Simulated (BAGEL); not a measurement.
**triplet C2H2Cl2Si: levels of theory compared**

Aim: a comparison of 3 runs (UHF/3-21G, ROHF/6-31G*, ROHF/def2-SVP) of triplet C2H2Cl2Si. 

The calculation is run with BAGEL 1.2.2.

2 further runs of the same task are left out: 2 that didn't finish.

## (1) The molecule

C2H2Cl2Si has 7 atoms, charge 0, and is taken as a triplet. As SMILES of the parent species, `C#C[SiH](Cl)Cl`. The coordinates come from a PBE0-D4/def2-TZVP relaxation. That shape belongs to the parent species and isn't relaxed for this state.

Bond lengths: C1–C2 1.205 Å, C2–Si3 1.807 Å, Si3–Cl4 2.037 Å, Si3–Cl5 2.037 Å, C1–H6 1.066 Å, Si3–H7 1.472 Å. Angles: C1–C2–Si3 179.1°, C2–Si3–Cl4 109.2°, C2–Si3–Cl5 109.2°, Cl4–Si3–Cl5 109.6°, C2–C1–H6 179.8°, C2–Si3–H7 111.4°, Cl4–Si3–H7 108.7°, Cl5–Si3–H7 108.7°.

## (2) The energy at UHF/3-21G (density fitting with qzvpp-jkfit) (run 1)

File job.json:

```json
{ "bagel" : [

{
  "title" : "molecule",
  "basis" : "3-21g",
  "df_basis" : "qzvpp-jkfit",
  "angstrom" : "true",
  "geometry" : [
    { "atom" : "C", "xyz" : [       0.222100,      -0.669300,       1.881600 ] },
    { "atom" : "C", "xyz" : [       0.127700,      -0.285200,       0.743200 ] },
    { "atom" : "Si", "xyz" : [       0.012700,       0.282700,      -0.968900 ] },
    { "atom" : "Cl", "xyz" : [      -1.510600,      -0.698400,      -1.899200 ] },
    { "atom" : "Cl", "xyz" : [      -0.353700,       2.286200,      -0.986900 ] },
    { "atom" : "H", "xyz" : [       0.302500,      -1.008200,       2.889500 ] },
    { "atom" : "H", "xyz" : [       1.260700,       0.024000,      -1.705100 ] }
  ]
},

{ "title" : "uhf", "nopen" : 2 },

{ "title" : "print", "file" : "orbitals.molden", "orbitals" : "true" }

]}
```

The run is started by

```bash
BAGEL_NUM_THREADS=1 BAGEL job.json > job.out
```

Standard output:

```text
* using 1 threads per process

  ===============================================================
  ===============================================================

  *** Geometry ***

  { "atom" : "C", "xyz" : [      0.419708,     -1.264794,      3.555709 ] },
  { "atom" : "C", "xyz" : [      0.241318,     -0.538950,      1.404444 ] },
  { "atom" : "Si", "xyz" : [      0.024000,      0.534226,     -1.830956 ] },
  { "atom" : "Cl", "xyz" : [     -2.854620,     -1.319785,     -3.588968 ] },
  { "atom" : "Cl", "xyz" : [     -0.668396,      4.320292,     -1.864971 ] },
  { "atom" : "H", "xyz" : [      0.571642,     -1.905222,      5.460364 ] },
  { "atom" : "H", "xyz" : [      2.382378,      0.045353,     -3.222172 ] },

  Number of auxiliary basis functions:      570

  Since a DF basis is specified, we compute 2- and 3-index integrals:
    o Being stored without compression. Storage requirement is 0.017 GB

  Number of basis functions:       61
  Number of electrons      :       62

    * METHOD: MOLECULE                             0.26

  *** Open-shell HF ***

  === Nuclear Repulsion ===
   308.2632015672

      * DIIS with orbital gradients will be used.

  === UHF iteration (3-21g) ===
      0      -1278.13150061          0.02683288           0.18
      1      -1278.25330644          0.01165331           0.17
      2      -1278.28256872          0.00523734           0.17
      3      -1278.28867723          0.00199477           0.17
      4      -1278.29205072          0.00086531           0.17
      5      -1278.29260528          0.00045015           0.17
      6      -1278.29281330          0.00017747           0.17
      7      -1278.29283995          0.00006934           0.17
      8      -1278.29284360          0.00003853           0.17
      9      -1278.29284497          0.00002804           0.17
[... 28 lines of this table left out ...]
     38      -1278.29284465          0.00000001           0.17
     39      -1278.29284465          0.00000001           0.17
     40      -1278.29284465          0.00000001           0.17
     41      -1278.29284465          0.00000001           0.17
    * SCF iteration converged.

    * S^2 (UHF) is 2.0156

    * Permanent dipole moment:
           (   -0.947674,     0.752645,    -1.261216) a.u.

    * METHOD: UHF                                  7.45

    * METHOD: PRINT                                0.01

  ===============================================================
```

Wall time 8.1 s (1 thread of Arm Neoverse V2, shared host); peak memory 0.11 GiB.

## (3) The energy at ROHF/6-31G(d) (density fitting with qzvpp-jkfit, spherical functions) (run 2)

File job.json:

```json
{ "bagel" : [

{
  "title" : "molecule",
  "basis" : "6-31gs.json",
  "df_basis" : "qzvpp-jkfit",
  "angstrom" : "true",
  "geometry" : [
    { "atom" : "C", "xyz" : [    0.222100,   -0.669300,    1.881600 ] },
    { "atom" : "C", "xyz" : [    0.127700,   -0.285200,    0.743200 ] },
    { "atom" : "Si", "xyz" : [    0.012700,    0.282700,   -0.968900 ] },
    { "atom" : "Cl", "xyz" : [   -1.510600,   -0.698400,   -1.899200 ] },
    { "atom" : "Cl", "xyz" : [   -0.353700,    2.286200,   -0.986900 ] },
    { "atom" : "H", "xyz" : [    0.302500,   -1.008200,    2.889500 ] },
    { "atom" : "H", "xyz" : [    1.260700,    0.024000,   -1.705100 ] }
  ]
},
{ "title" : "rohf", "nopen" : 2 },
{ "title" : "print", "file" : "orbitals.molden", "orbitals" : "true" }

]}
```

The basis set 6-31G* is read from a file made from the Basis Set Exchange's data (not shown).

The run is started by

```bash
BAGEL_NUM_THREADS=1 BAGEL job.json > job.out
```

Standard output:

```text
* using 1 threads per process

  ===============================================================
  ===============================================================

  *** Geometry ***

  { "atom" : "C", "xyz" : [      0.419708,     -1.264794,      3.555709 ] },
  { "atom" : "C", "xyz" : [      0.241318,     -0.538950,      1.404444 ] },
  { "atom" : "Si", "xyz" : [      0.024000,      0.534226,     -1.830956 ] },
  { "atom" : "Cl", "xyz" : [     -2.854620,     -1.319785,     -3.588968 ] },
  { "atom" : "Cl", "xyz" : [     -0.668396,      4.320292,     -1.864971 ] },
  { "atom" : "H", "xyz" : [      0.571642,     -1.905222,      5.460364 ] },
  { "atom" : "H", "xyz" : [      2.382378,      0.045353,     -3.222172 ] },

  Number of auxiliary basis functions:      570

  Since a DF basis is specified, we compute 2- and 3-index integrals:
    o Being stored without compression. Storage requirement is 0.034 GB

  Number of basis functions:       86
  Number of electrons      :       62

    * METHOD: MOLECULE                             0.34

  *** Open-shell HF ***

  === Nuclear Repulsion ===
   308.2632015672

      * DIIS with orbital gradients will be used.

  === ROHF iteration (6-31gs.json) ===
      0      -1284.40730452          0.02729886           0.26
      1      -1284.54198509          0.01805436           0.26
      2      -1284.60526829          0.00954192           0.26
      3      -1284.62448094          0.00223628           0.26
      4      -1284.62907912          0.00102957           0.26
      5      -1284.62978814          0.00057306           0.26
      6      -1284.63004760          0.00026543           0.26
      7      -1284.63012318          0.00009043           0.26
      8      -1284.63014118          0.00004593           0.27
      9      -1284.63014706          0.00003310           0.26
[... 55 lines of this table left out ...]
     65      -1284.63014986          0.00000016           0.26
     66      -1284.63014986          0.00000007           0.26
     67      -1284.63014986          0.00000004           0.26
     68      -1284.63014986          0.00000001           0.26
    * SCF iteration converged.

    * S^2 (ROHF) is 2.0000

    * Permanent dipole moment:
           (   -0.654481,     0.595409,    -1.118086) a.u.

    * METHOD: ROHF                                18.28

    * METHOD: PRINT                                0.01

  ===============================================================
```

Run time: 19 s. Hardware: 1 thread of Arm Neoverse V2, shared host; peak memory 0.15 GiB.

## (4) The energy at ROHF/def2-SVP (density fitting with qzvpp-jkfit) (run 3)

File job.json:

```json
{ "bagel": [

{
  "title": "molecule",
  "basis": "svp",
  "df_basis": "qzvpp-jkfit",
  "angstrom": "true",
  "geometry": [
    { "atom": "C", "xyz": [    0.222100,   -0.669300,    1.881600 ] },
    { "atom": "C", "xyz": [    0.127700,   -0.285200,    0.743200 ] },
    { "atom": "Si", "xyz": [    0.012700,    0.282700,   -0.968900 ] },
    { "atom": "Cl", "xyz": [   -1.510600,   -0.698400,   -1.899200 ] },
    { "atom": "Cl", "xyz": [   -0.353700,    2.286200,   -0.986900 ] },
    { "atom": "H", "xyz": [    0.302500,   -1.008200,    2.889500 ] },
    { "atom": "H", "xyz": [    1.260700,    0.024000,   -1.705100 ] }
  ]
},
{ "title": "rohf", "nopen": 2 },
{ "title": "print", "file": "orbitals.molden", "orbitals": "true" }

]}
```

The run is started by

```bash
BAGEL_NUM_THREADS=1 BAGEL job.json > job.out
```

Standard output:

```text
* using 1 threads per process

  ===============================================================
  ===============================================================

  *** Geometry ***

  { "atom" : "C", "xyz" : [      0.419708,     -1.264794,      3.555709 ] },
  { "atom" : "C", "xyz" : [      0.241318,     -0.538950,      1.404444 ] },
  { "atom" : "Si", "xyz" : [      0.024000,      0.534226,     -1.830956 ] },
  { "atom" : "Cl", "xyz" : [     -2.854620,     -1.319785,     -3.588968 ] },
  { "atom" : "Cl", "xyz" : [     -0.668396,      4.320292,     -1.864971 ] },
  { "atom" : "H", "xyz" : [      0.571642,     -1.905222,      5.460364 ] },
  { "atom" : "H", "xyz" : [      2.382378,      0.045353,     -3.222172 ] },

  Number of auxiliary basis functions:      570

  Since a DF basis is specified, we compute 2- and 3-index integrals:
    o Being stored without compression. Storage requirement is 0.039 GB

  Number of basis functions:       92
  Number of electrons      :       62

    * METHOD: MOLECULE                             0.31

  *** Open-shell HF ***

  === Nuclear Repulsion ===
   308.2632015672

      * DIIS with orbital gradients will be used.

  === ROHF iteration (svp) ===
      0      -1283.89667795          0.03219635           0.29
      1      -1283.99681364          0.03265379           0.28
      2      -1284.11041521          0.02263673           0.28
      3      -1284.22720421          0.00386111           0.29
      4      -1284.24326130          0.00177124           0.29
      5      -1284.24589532          0.00091745           0.29
      6      -1284.24636973          0.00046253           0.29
      7      -1284.24657244          0.00021629           0.29
      8      -1284.24662094          0.00009878           0.29
      9      -1284.24663220          0.00004292           0.29
[... 56 lines of this table left out ...]
     66      -1284.24663779          0.00000001           0.29
     67      -1284.24663779          0.00000005           0.29
     68      -1284.24663779          0.00000005           0.28
     69      -1284.24663779          0.00000001           0.28
    * SCF iteration converged.

    * S^2 (ROHF) is 2.0000

    * Permanent dipole moment:
           (   -0.536731,     0.497644,    -0.947303) a.u.

    * METHOD: ROHF                                20.21

    * METHOD: PRINT                                0.01

  ===============================================================
```

Wall time 21 s (1 thread of Arm Neoverse V2, shared host); peak memory 0.16 GiB.

## (5) The series

```
run                                                                level   energy (Eh)  dipole moment (D)   ⟨S²⟩  wall time
  1                         UHF/3-21G (density fitting with qzvpp-jkfit)  -1278.292845               4.44  2.016      8.1 s
  2  ROHF/6-31G* (density fitting with qzvpp-jkfit, spherical functions)  -1284.630150               3.62  2.000       19 s
  3                     ROHF/def2-SVP (density fitting with qzvpp-jkfit)  -1284.246638               3.04  2.000       21 s
```

## (6) Results

| quantity | value |
| --- | --- |
| run 3: total energy | -1284.24664 Eh |
| run 3: dipole moment | 3.04 D |
| run 3: ⟨S²⟩ | 2.000 |

What this shows: The dipole moment (its size) runs from 3.04 D (ROHF/def2-SVP) to 4.44 D (UHF/3-21G). The two ends differ in method and basis. All runs together took 48 s, the longest 21 s.
